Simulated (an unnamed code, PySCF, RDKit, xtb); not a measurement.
# C7H6OS: which of the isomers drawn lies lowest?

A sample of isomers of C7H6OS is drawn. Aim: find which of them has the lowest free energy at 298.15 K, then its properties. The sample is small against all isomers, and the most stable one of this formula need not be in it.

The funnel: GFN2-xTB relaxations, single points with a density functional, relaxations at r2SCAN-D4/def2-SVP, harmonic vibrations (at GFN2-xTB), and a last energy at a higher level. All values are calculated.

**1. Possible bonding patterns**

Isomers were taken from a list of plausible structures; this is a sample, not all of them. That gives 14 candidates, of which 1 could not be built in three dimensions.

| label | SMILES | spin |
| --- | --- | --- |
| c027 | CC#CC1=C[S@](=O)C=C1 | singlet |
| c075 | C1=Cc2ccsc2CO1 | singlet |
| c236 | C#CC#CC(=C)[S@](C)=O | singlet |
| c392 | CC(=C=O)c1cccs1 | singlet |
| c416 | CSCC#CC#CC=O | singlet |
| c447 | CC#CC1=CC(=O)CS1 | singlet |
| c672 | O=C[C@@H]1C=C[C@@H]1C=C=S | singlet |
| c690 | Oc1ccc(S)c2c1C2 | singlet |
| c723 | C1=Cc2sccc2OC1 | singlet |
| c901 | C[S@](=O)c1cc2ccc1=2 | singlet |
| c904 | O=Cc1ccccc1S | singlet |
| c971 | C=Cc1ccc(C=O)s1 | singlet |
| c973 | O=Cc1cccc(S)c1 | singlet |

Candidates are built by distance geometry, with a force field where one applies, in up to four conformers (letters a to d).

**2. First filter: tight binding**

All 21 starts are relaxed the same way. One of them, c723a (taken from a list of plausible isomers, embedded by distance geometry and MMFF94), in full:

The input, start.xyz:

```xyz
15
c723a
C     -0.967324     1.579614     0.324584
C     -0.827524     1.206249    -0.962526
C     -0.355001    -0.097206    -1.188544
C      0.468478    -2.249454    -1.975798
C      0.382258    -2.251435    -0.591593
C     -0.039920    -0.994286    -0.123710
C     -0.700624     0.671358     1.450328
O     -0.224726    -0.678118     1.192607
S     -0.039928    -0.837755    -2.703163
H     -1.320759     2.535358     0.535743
H     -1.038364     1.871979    -1.817624
H      0.766302    -3.101986    -2.594517
H      0.692947    -3.063436     0.035626
H     -1.615314     0.527465     2.038750
H      0.031051     1.121351     2.106557
```

Run with:

```
$ xtb start.xyz --gfn 2 --opt
```

Standard output, shortened:

```text
* xtb version 6.7.1
[...]
          :  # basis functions                  48          :
[...]
          :  # electrons                        46          :
[...]
          :  Hamiltonian                  GFN2-xTB          :
[...]
          :  net charge                          0          :
          :  unpaired electrons                  0          :
[...]
   *** convergence criteria satisfied after 12 iterations ***
[...]
   *** GEOMETRY OPTIMIZATION CONVERGED AFTER 6 ITERATIONS ***
[...]
   *** convergence criteria satisfied after 3 iterations ***
[...]
         ::                     SUMMARY                     ::
         :::::::::::::::::::::::::::::::::::::::::::::::::::::
         :: total energy             -25.323898394996 Eh    ::
         :: gradient norm              0.000639796190 Eh/a0 ::
         :: HOMO-LUMO gap              2.547909084641 eV    ::
         ::.................................................::
         :: SCC energy               -25.671489462300 Eh    ::
         :: -> isotropic ES            0.015184212013 Eh    ::
         :: -> anisotropic ES          0.000901690963 Eh    ::
         :: -> anisotropic XC          0.008149527136 Eh    ::
         :: -> dispersion             -0.013925142266 Eh    ::
         :: repulsion energy           0.347591067304 Eh    ::
         :: add. restraining           0.000000000000 Eh    ::
         :: total charge              -0.000000000000 e     ::
         :::::::::::::::::::::::::::::::::::::::::::::::::::::
[...]
        23        2.0000           -0.3568897              -9.7115 (HOMO)
        24                         -0.2632557              -7.1636 (LUMO)
[...]
     #   Z          covCN         q      C6AA      α(0)
     1   6          2.909    -0.058    29.433     8.896
     2   6          2.913    -0.031    28.765     8.795
     3   6          3.009    -0.014    28.343     8.733
     4   6          2.945    -0.021    28.540     8.762
     5   6          3.092    -0.066    29.535     8.908
     6   6          3.066     0.137    24.952     8.191
     7   6          3.694     0.082    19.387     6.299
     8   8          1.702    -0.273    18.520     5.810
     9  16          2.294    -0.035   142.483    20.090
    10   1          0.926     0.041     2.437     2.441
    11   1          0.926     0.044     2.393     2.419
    12   1          0.926     0.052     2.293     2.368
    13   1          0.926     0.053     2.281     2.362
    14   1          0.923     0.044     2.397     2.421
[...]
molecular dipole:
                 x           y           z       tot (Debye)
 q only:       -0.091       0.253      -0.016
   full:       -0.091       0.230       0.256       0.905
molecular quadrupole (traceless):
[...]
          | TOTAL ENERGY              -25.323898394996 Eh   |
          | GRADIENT NORM               0.000639796190 Eh/α |
          | HOMO-LUMO GAP               2.547909084641 eV   |
           -------------------------------------------------
[...]
```

**3. Distinct minima at GFN2-xTB**

21 of the 21 relaxations converged. 21 distinct structures remain:

| label | start | SMILES after | spin | energy (kcal/mol) |
| --- | --- | --- | --- | --- |
| c904b | drawn | O=Cc1ccccc1S | singlet | 0.0 |
| c075a | drawn | C1=Cc2ccsc2CO1 | singlet | 1.4 |
| c723a | drawn | C1=Cc2sccc2OC1 | singlet | 2.0 |
| c904a | drawn | O=Cc1ccccc1S | singlet | 2.9 |
| c973a | drawn | O=Cc1cccc(S)c1 | singlet | 3.5 |
| c392a | drawn | CC(=C=O)c1cccs1 | singlet | 12.3 |
| c392b | drawn | CC(=C=O)c1cccs1 | singlet | 12.8 |
| c971b | drawn | C=Cc1ccc(C=O)s1 | singlet | 20.2 |
| c971c | drawn | C=Cc1ccc(C=O)s1 | singlet | 20.5 |
| c971a | drawn | C=Cc1ccc(C=O)s1 | singlet | 20.9 |
| c447a | drawn | CC#CC1=CC(=O)CS1 | singlet | 27.8 |
| c690a | drawn | Oc1ccc(S)c2c1C2 | singlet | 40.8 |
| c027a | drawn | CC#CC1=C[S@](=O)C=C1 | singlet | 63.4 |
| c672b | drawn | O=C[C@@H]1C=C[C@@H]1C=C=S | singlet | 67.5 |
| c672c | drawn | O=C[C@@H]1C=C[C@@H]1C=C=S | singlet | 67.6 |
| c672a | drawn | O=C[C@@H]1C=C[C@@H]1C=C=S | singlet | 67.7 |
| c416a | drawn | CSCC#CC#CC=O | singlet | 80.9 |
| c236a | drawn | C#CC#CC(=C)[S@](C)=O | singlet | 97.6 |
| c236b | drawn | C#CC#CC(=C)[S@](C)=O | singlet | 99.4 |
| c901a | drawn | [CH3][S]([O])[C]1[CH][C]2[CH][CH][C]21 ‡ | singlet | 134.1 |
| c901b | drawn | [CH3][S]([O])[C]1[CH][C]2[CH][CH][C]21 ‡ | singlet | 134.3 |

‡ marks the bonded skeleton alone, with all bonds drawn single: no Lewis structure was assigned that passes a check against the bond lengths.

**4. Single points on the low minima**

A choice of the minima (the low ones first, few conformers of a pattern, up to a cap) and the lowest that fell apart get a single point at r2SCAN-D4/def2-SVP on the tight-binding geometry, and one at HF/STO-3G for comparison. The lowest singlets are also tried as triplets at the same geometry (label ending in t). Within 30 kcal/mol but not screened, among others: c971a. The first, c904b:

The input, input.yaml:

```yaml
basis:
  gaussian:
    orbitals: def2-SVP
crystal:
  periodic: [false, false, false]
  atoms:
    - {symbol: C, position_ang: [1.677329, -1.820847, -2.009521]}
    - {symbol: C, position_ang: [0.839913, -0.926861, -1.233693]}
    - {symbol: C, position_ang: [0.722958, 0.400186, -1.678393]}
    - {symbol: C, position_ang: [-0.046534, 1.320218, -1.008861]}
    - {symbol: C, position_ang: [-0.732242, 0.933758, 0.141204]}
    - {symbol: C, position_ang: [-0.637455, -0.359320, 0.601144]}
    - {symbol: C, position_ang: [0.141906, -1.305919, -0.068082]}
    - {symbol: O, position_ang: [1.903391, -2.997083, -1.790569]}
    - {symbol: S, position_ang: [0.185502, -2.914320, 0.610540]}
    - {symbol: H, position_ang: [2.138680, -1.334701, -2.888042]}
    - {symbol: H, position_ang: [1.258636, 0.688618, -2.571719]}
    - {symbol: H, position_ang: [-0.120624, 2.334620, -1.368810]}
    - {symbol: H, position_ang: [-1.339506, 1.649435, 0.674248]}
    - {symbol: H, position_ang: [-1.164821, -0.668333, 1.491031]}
    - {symbol: H, position_ang: [1.006682, -3.401250, -0.333242]}
hamiltonian:
  xc: r2scan
  dispersion: d4
scf:
  lower_state_search: off
```

Run with:

```
$ dft run input.yaml --threads 4 --pin off --max-ram 7830MiB --events-out events.jsonl --progress --plain --runs-dir runs
```

Standard output, shortened:

```text
Warning: RAYON_NUM_THREADS=4 ignored (pool sized by the plan → 4); use --threads N
Functional definition: r2SCAN
  name "r2SCAN"
[...]
1802 factors; their error is unknown
[...]
mean field -20222.67043733 eV, -743.1694311536 hartree, gradient 5.1e-6 eV, S^2 0.000000; 0 other end points of the search recorded, 0 dependent functions left out
reference -20222.67044719 eV, -743.1694315159 hartree; 36, 36 occupied and 124, 124 virtual orbitals, 1802 factors
Total energy: -20222.80181381 eV, -743.1742591500 hartree
Checks for a lower state left out: stability, starts, cluster_reference, orbital_swaps, neighbouring_geometries, increment
```

Wall time 3.3 s (4 threads of Arm Neoverse V1, shared host); peak memory 0.23 GiB.

Relative energies in kcal/mol, each column from its lowest structure that stays in one piece:

| label | SMILES | spin | GFN2-xTB | HF/STO-3G | r2SCAN-D4/def2-SVP |
| --- | --- | --- | --- | --- | --- |
| c904b | O=Cc1ccccc1S | singlet | 0.0 | 10.1 | 0.0 |
| c973a | O=Cc1cccc(S)c1 | singlet | 3.5 | 7.4 | 4.0 |
| c904a | O=Cc1ccccc1S | singlet | 2.9 | 8.7 | 4.5 |
| c971b | C=Cc1ccc(C=O)s1 | singlet | 20.2 | 30.7 | 20.8 |
| c971c | C=Cc1ccc(C=O)s1 | singlet | 20.5 | 32.4 | 22.7 |
| c075a | C1=Cc2ccsc2CO1 | singlet | 1.4 | 0.0 | 24.1 |
| c392b | CC(=C=O)c1cccs1 | singlet | 12.8 | 28.2 | 24.3 |
| c392a | CC(=C=O)c1cccs1 | singlet | 12.3 | 28.0 | 24.5 |
| c723a | C1=Cc2sccc2OC1 | singlet | 2.0 | 0.5 | 25.4 |
| c447a | CC#CC1=CC(=O)CS1 | singlet | 27.8 | 35.9 | 44.3 |
| c904bt | O=Cc1ccccc1S | triplet | – | – | 65.3 |
| c973at | O=Cc1cccc(S)c1 | triplet | – | – | 71.4 |

Measured from c904b, GFN2-xTB misplaces c723a by 23 kcal/mol against r2SCAN-D4/def2-SVP, so minima dropped on its energies alone could hide the lowest isomer.

**5. Refinement at r2SCAN-D4/def2-SVP**

3 candidates are relaxed at r2SCAN-D4/def2-SVP (chosen among the lowest in one piece, one conformer a pattern). The first, c904b:

Edit input.yaml of step 4 so:

```diff
@@ -1,4 +1 @@
-basis:
-  gaussian:
-    orbitals: def2-SVP
 crystal:
@@ -21,2 +18,11 @@
     - {symbol: H, position_ang: [1.006682, -3.401250, -0.333242]}
+basis:
+  gaussian:
+    orbitals: def2-SVP
+relax:
+  f_tol: 0.006
+magnetization:
+  spin_polarized: false
+scf:
+  lower_state_search: "off"
 hamiltonian:
@@ -24,3 +30 @@
   dispersion: d4
-scf:
-  lower_state_search: off
```

Run with:

```
$ dft run input.yaml --threads 4 --pin off --max-ram 7830MiB --events-out events.jsonl --progress --plain --runs-dir runs
```

Standard output, shortened:

```text
Warning: RAYON_NUM_THREADS=4 ignored (pool sized by the plan → 4); use --threads N
[...]
Functional definition: r2SCAN
  name "r2SCAN"
[...]
1802 factors; their error is unknown
[...]
mean field -20222.67043565 eV, -743.1694310917 hartree, gradient 6.8e-6 eV, S^2 0.000000; 0 other end points of the search recorded, 0 dependent functions left out
[...]
reference -20222.67044551 eV, -743.1694314540 hartree; 36, 36 occupied and 124, 124 virtual orbitals, 1802 factors
relax step   1: F+E_penalty+E_count = -20222.80180226 eV  Δ(F+E_penalty+E_count) = +0.000e0 eV  max|allowed force component| = 7.097e-1 eV/Å  Δτ_max = 0.0000 Å  (21 SCF iters, accepted)
[...]
relax step   7: F+E_penalty+E_count = -20222.86938566 eV  Δ(F+E_penalty+E_count) = +3.472e-5 eV  max|allowed force component| = 1.421e-2 eV/Å  Δτ_max = 0.0059 Å  (23 SCF iters, rejected (line search))
[...]
Atom 6 at     0.134587    -1.325925    -0.049084 Å, force    -0.000312     0.000529    -0.000201 eV/Å
Atom 7 at     1.919923    -3.006673    -1.808766 Å, force    -0.000108    -0.000858    -0.000077 eV/Å
Atom 8 at     0.179046    -2.940202     0.630064 Å, force    -0.000258     0.000054     0.000394 eV/Å
Atom 9 at     2.149596    -1.325501    -2.909687 Å, force     0.000343     0.000260     0.000365 eV/Å
Atom 10 at     1.275182     0.677796    -2.588363 Å, force    -0.000019    -0.000039    -0.000377 eV/Å
Atom 11 at    -0.120539     2.363420    -1.383459 Å, force     0.000054     0.000002     0.000070 eV/Å
Atom 12 at    -1.352771     1.666361     0.684842 Å, force    -0.000014    -0.000160     0.000074 eV/Å
Atom 13 at    -1.189825    -0.655916     1.521239 Å, force     0.000076     0.000268     0.000016 eV/Å
Atom 14 at     1.021366    -3.414162    -0.346618 Å, force     0.000403     0.000018    -0.000334 eV/Å
Dipole moment:    -0.128174     0.605260    -0.096701 e Å
Checks for a lower state left out: stability, starts, cluster_reference, orbital_swaps, neighbouring_geometries, increment
```

Wall time 27 s (4 threads of Arm Neoverse V1, shared host); peak memory 0.24 GiB.

Energy change by step (eV): 0.0000, -0.0615, -0.0667, -0.0667, -0.0649, -0.0676, -0.0676, -0.0677.

After the run. Bond lengths: C1–C2 1.464 Å, C2–C3 1.412 Å, C3–C4 1.387 Å, C4–C5 1.404 Å, C5–C6 1.391 Å, C2–C7 1.426 Å, C6–C7 1.409 Å, C1–O8 1.224 Å, C7–S9 1.752 Å, C1–H10 1.120 Å, C3–H11 1.096 Å, C4–H12 1.093 Å, C5–H13 1.094 Å, C6–H14 1.094 Å, S9–H15 1.374 Å. Some angles: C1–C2–C3 116.3°, C1–C2–C7 124.5°, C3–C2–C7 119.2°, C2–C1–O8 127.2°, C2–C3–C4 121.8°, C3–C4–C5 118.7°, C4–C5–C6 120.9°, C5–C6–C7 121.0°, C2–C7–C6 118.4°, C2–C7–S9 124.1°.

**6. After refinement**

```csv
label,spin,r2SCAN-D4/def2-SVP (kcal/mol),"r2SCAN-D4/def2-SVP, relaxed (kcal/mol)",time
c904b,singlet,0.0,0.0,27 s
c973a,singlet,4.0,4.1,20 s
c971b,singlet,20.8,20.8,22 s
```

c904b: Bond lengths: C1–C2 1.464 Å, C2–C3 1.412 Å, C3–C4 1.387 Å, C4–C5 1.404 Å, C5–C6 1.391 Å, C2–C7 1.426 Å, C6–C7 1.409 Å, C1–O8 1.224 Å, C7–S9 1.752 Å, C1–H10 1.120 Å, C3–H11 1.096 Å, C4–H12 1.093 Å, C5–H13 1.094 Å, C6–H14 1.094 Å, S9–H15 1.374 Å. Some angles: C1–C2–C3 116.3°, C1–C2–C7 124.5°, C3–C2–C7 119.2°, C2–C1–O8 127.2°, C2–C3–C4 121.8°, C3–C4–C5 118.7°, C4–C5–C6 120.9°, C5–C6–C7 121.0°, C2–C7–C6 118.4°, C2–C7–S9 124.1°.

c973a: Bond lengths: C1–C2 1.482 Å, C2–C3 1.405 Å, C3–C4 1.392 Å, C4–C5 1.400 Å, C5–C6 1.405 Å, C2–C7 1.400 Å, C6–C7 1.404 Å, C1–O8 1.210 Å, C6–S9 1.769 Å, C1–H10 1.125 Å, C3–H11 1.093 Å, C4–H12 1.094 Å, C5–H13 1.094 Å, S9–H14 1.350 Å, C7–H15 1.096 Å. Some angles: C1–C2–C3 120.0°, C1–C2–C7 119.4°, C3–C2–C7 120.6°, C2–C1–O8 124.4°, C2–C3–C4 119.1°, C3–C4–C5 120.6°, C4–C5–C6 120.5°, C5–C6–C7 118.9°, C5–C6–S9 123.3°, C7–C6–S9 117.8°.

c971b: Bond lengths: C1–C2 1.346 Å, C2–C3 1.449 Å, C3–C4 1.394 Å, C4–C5 1.409 Å, C5–C6 1.388 Å, C6–C7 1.456 Å, C7–O8 1.215 Å, C3–S9 1.738 Å, C6–S9 1.738 Å, C1–H10 1.095 Å, C1–H11 1.092 Å, C2–H12 1.097 Å, C4–H13 1.092 Å, C5–H14 1.093 Å, C7–H15 1.124 Å. Some angles: C1–C2–C3 126.6°, C2–C3–C4 125.9°, C2–C3–S9 123.0°, C4–C3–S9 111.1°, C3–C4–C5 113.1°, C4–C5–C6 112.6°, C5–C6–C7 128.2°, C5–C6–S9 111.6°, C7–C6–S9 120.2°, C6–C7–O8 124.8°.

**7. Are they minima? Harmonic frequencies**

The lowest few in one piece go on as finalists. In this search the thermal terms come from GFN2-xTB at its own nearest minimum. The first, c904b:

The input, start.xyz:

```xyz
15
c904b
C      1.685297    -1.823833    -2.020519
C      0.837054    -0.933644    -1.226005
C      0.726562     0.398618    -1.681810
C     -0.047544     1.337247    -1.015212
C     -0.736286     0.942691     0.143131
C     -0.647834    -0.362075     0.617481
C      0.134587    -1.325925    -0.049084
O      1.919923    -3.006673    -1.808766
S      0.179046    -2.940202     0.630064
H      2.149596    -1.325501    -2.909687
H      1.275182     0.677796    -2.588363
H     -0.120539     2.363420    -1.383459
H     -1.352771     1.666361     0.684842
H     -1.189825    -0.655916     1.521239
H      1.021366    -3.414162    -0.346618
```

Run with:

```
$ xtb start.xyz --gfn 2 --ohess tight
```

Standard output, shortened:

```text
* xtb version 6.7.1
[...]
          :  # basis functions                  48          :
[...]
          :  # electrons                        46          :
[...]
          :  Hamiltonian                  GFN2-xTB          :
[...]
          :  net charge                          0          :
          :  unpaired electrons                  0          :
[...]
   *** convergence criteria satisfied after 12 iterations ***
[...]
   *** GEOMETRY OPTIMIZATION CONVERGED AFTER 6 ITERATIONS ***
[...]
   *** convergence criteria satisfied after 3 iterations ***
[...]
         ::                     SUMMARY                     ::
         :::::::::::::::::::::::::::::::::::::::::::::::::::::
         :: total energy             -25.327018262653 Eh    ::
         :: gradient norm              0.000580834999 Eh/a0 ::
         :: HOMO-LUMO gap              2.092941095942 eV    ::
         ::.................................................::
         :: SCC energy               -25.691293493682 Eh    ::
         :: -> isotropic ES            0.025718828712 Eh    ::
         :: -> anisotropic ES         -0.001194226357 Eh    ::
         :: -> anisotropic XC          0.011185446316 Eh    ::
         :: -> dispersion             -0.014066192608 Eh    ::
         :: repulsion energy           0.364275231030 Eh    ::
         :: add. restraining           0.000000000000 Eh    ::
         :: total charge              -0.000000000000 e     ::
         :::::::::::::::::::::::::::::::::::::::::::::::::::::
[...]
        23        2.0000           -0.3823892             -10.4053 (HOMO)
        24                         -0.3054749              -8.3124 (LUMO)
[...]
molecular dipole:
                 x           y           z       tot (Debye)
 q only:       -0.335       1.108      -0.035
   full:       -0.235       1.414      -0.318       3.731
molecular quadrupole (traceless):
[...]
          | TOTAL ENERGY              -25.327018262654 Eh   |
          | TOTAL ENTHALPY            -25.213080330235 Eh   |
          | TOTAL FREE ENERGY         -25.254577504326 Eh   |
          | GRADIENT NORM               0.000581056113 Eh/α |
[...]
```

**8. Zero-point energy and free-energy terms**

As xtb prints them, at 298.15 K, with its own treatment of low modes:

| label | SMILES | spin | lowest mode (cm⁻¹) | zero-point (kcal/mol) | G − E (kcal/mol) |
| --- | --- | --- | --- | --- | --- |
| c904b | O=Cc1ccccc1S | singlet | 105 | 66.0 | 45.5 |
| c973a | O=Cc1cccc(S)c1 | singlet | 85 | 65.5 | 44.4 |
| c971b | C=Cc1ccc(C=O)s1 | singlet | 80 | 66.2 | 44.8 |

**9. The final energy**

Each finalist gets a single point at CCSD(T)/def2-SVP + MP2/def2-TZVPP - MP2/def2-SVP.

c904b, CCSD(T)/def2-SVP:

The input, input.yaml:

```yaml
crystal:
  periodic: [false, false, false]
  atoms:
    - symbol: C
      position_ang: [1.685297, -1.823833, -2.020519]
    - symbol: C
      position_ang: [0.837054, -0.933644, -1.226005]
    - symbol: C
      position_ang: [0.726562, 0.398618, -1.681810]
    - symbol: C
      position_ang: [-0.047544, 1.337247, -1.015212]
    - symbol: C
      position_ang: [-0.736286, 0.942691, 0.143131]
    - symbol: C
      position_ang: [-0.647834, -0.362075, 0.617481]
    - symbol: C
      position_ang: [0.134587, -1.325925, -0.049084]
    - symbol: O
      position_ang: [1.919923, -3.006673, -1.808766]
    - symbol: S
      position_ang: [0.179046, -2.940202, 0.630064]
    - symbol: H
      position_ang: [2.149596, -1.325501, -2.909687]
    - symbol: H
      position_ang: [1.275182, 0.677796, -2.588363]
    - symbol: H
      position_ang: [-0.120539, 2.363420, -1.383459]
    - symbol: H
      position_ang: [-1.352771, 1.666361, 0.684842]
    - symbol: H
      position_ang: [-1.189825, -0.655916, 1.521239]
    - symbol: H
      position_ang: [1.021366, -3.414162, -0.346618]
basis:
  gaussian:
    orbitals: def2-SVP
magnetization:
  spin_polarized: false
correlation:
  method: ccsd_t
  frozen_orbitals: {H: 0, S: 5, O: 1, C: 1}
```

Run with:

```
$ dft run input.yaml --threads 4 --pin off --max-ram 7830MiB --events-out events.jsonl --progress --plain --runs-dir runs
```

Standard output, shortened:

```text
Warning: RAYON_NUM_THREADS=4 ignored (pool sized by the plan → 4); use --threads N
Functional definition: HF
  name "HF"
[...]
1619 factors; integrals over basis functions are off by at most 1.5e-3 eV
[...]
mean field -20151.86258646 eV, -740.5672906292 hartree, gradient 1.9e-6 eV, S^2 0.000000; 0 other end points of the search recorded, 0 dependent functions left out; unrestricted orbitals would lower it
13 core orbitals not correlated: weight in the atoms' cores, before any rotation towards them, 1.000 or more for the frozen orbitals, at most 0.000 for the correlated occupied ones
reference -20151.86258646 eV, -740.5672906292 hartree; 23, 23 occupied and 124, 124 virtual orbitals, 1619 factors
second order -33.24401607 eV of doubles, -0.00000000 eV of singles
cycle   1  -33.27581406 eV  change   -3.2e-2 eV  update   1.6e-1
[...]
cycle  10  -34.54137464 eV  change   -2.9e-5 eV  update   4.2e-5
perturbative correction -1.53085045 eV, -0.0562577165 hartree
Total energy: -20187.93481155 eV, -741.8929204509 hartree
```

It took 70 s on 4 threads of Arm Neoverse V1, shared host; peak memory 1.7 GiB.

(Continued in part 2 of 2.)
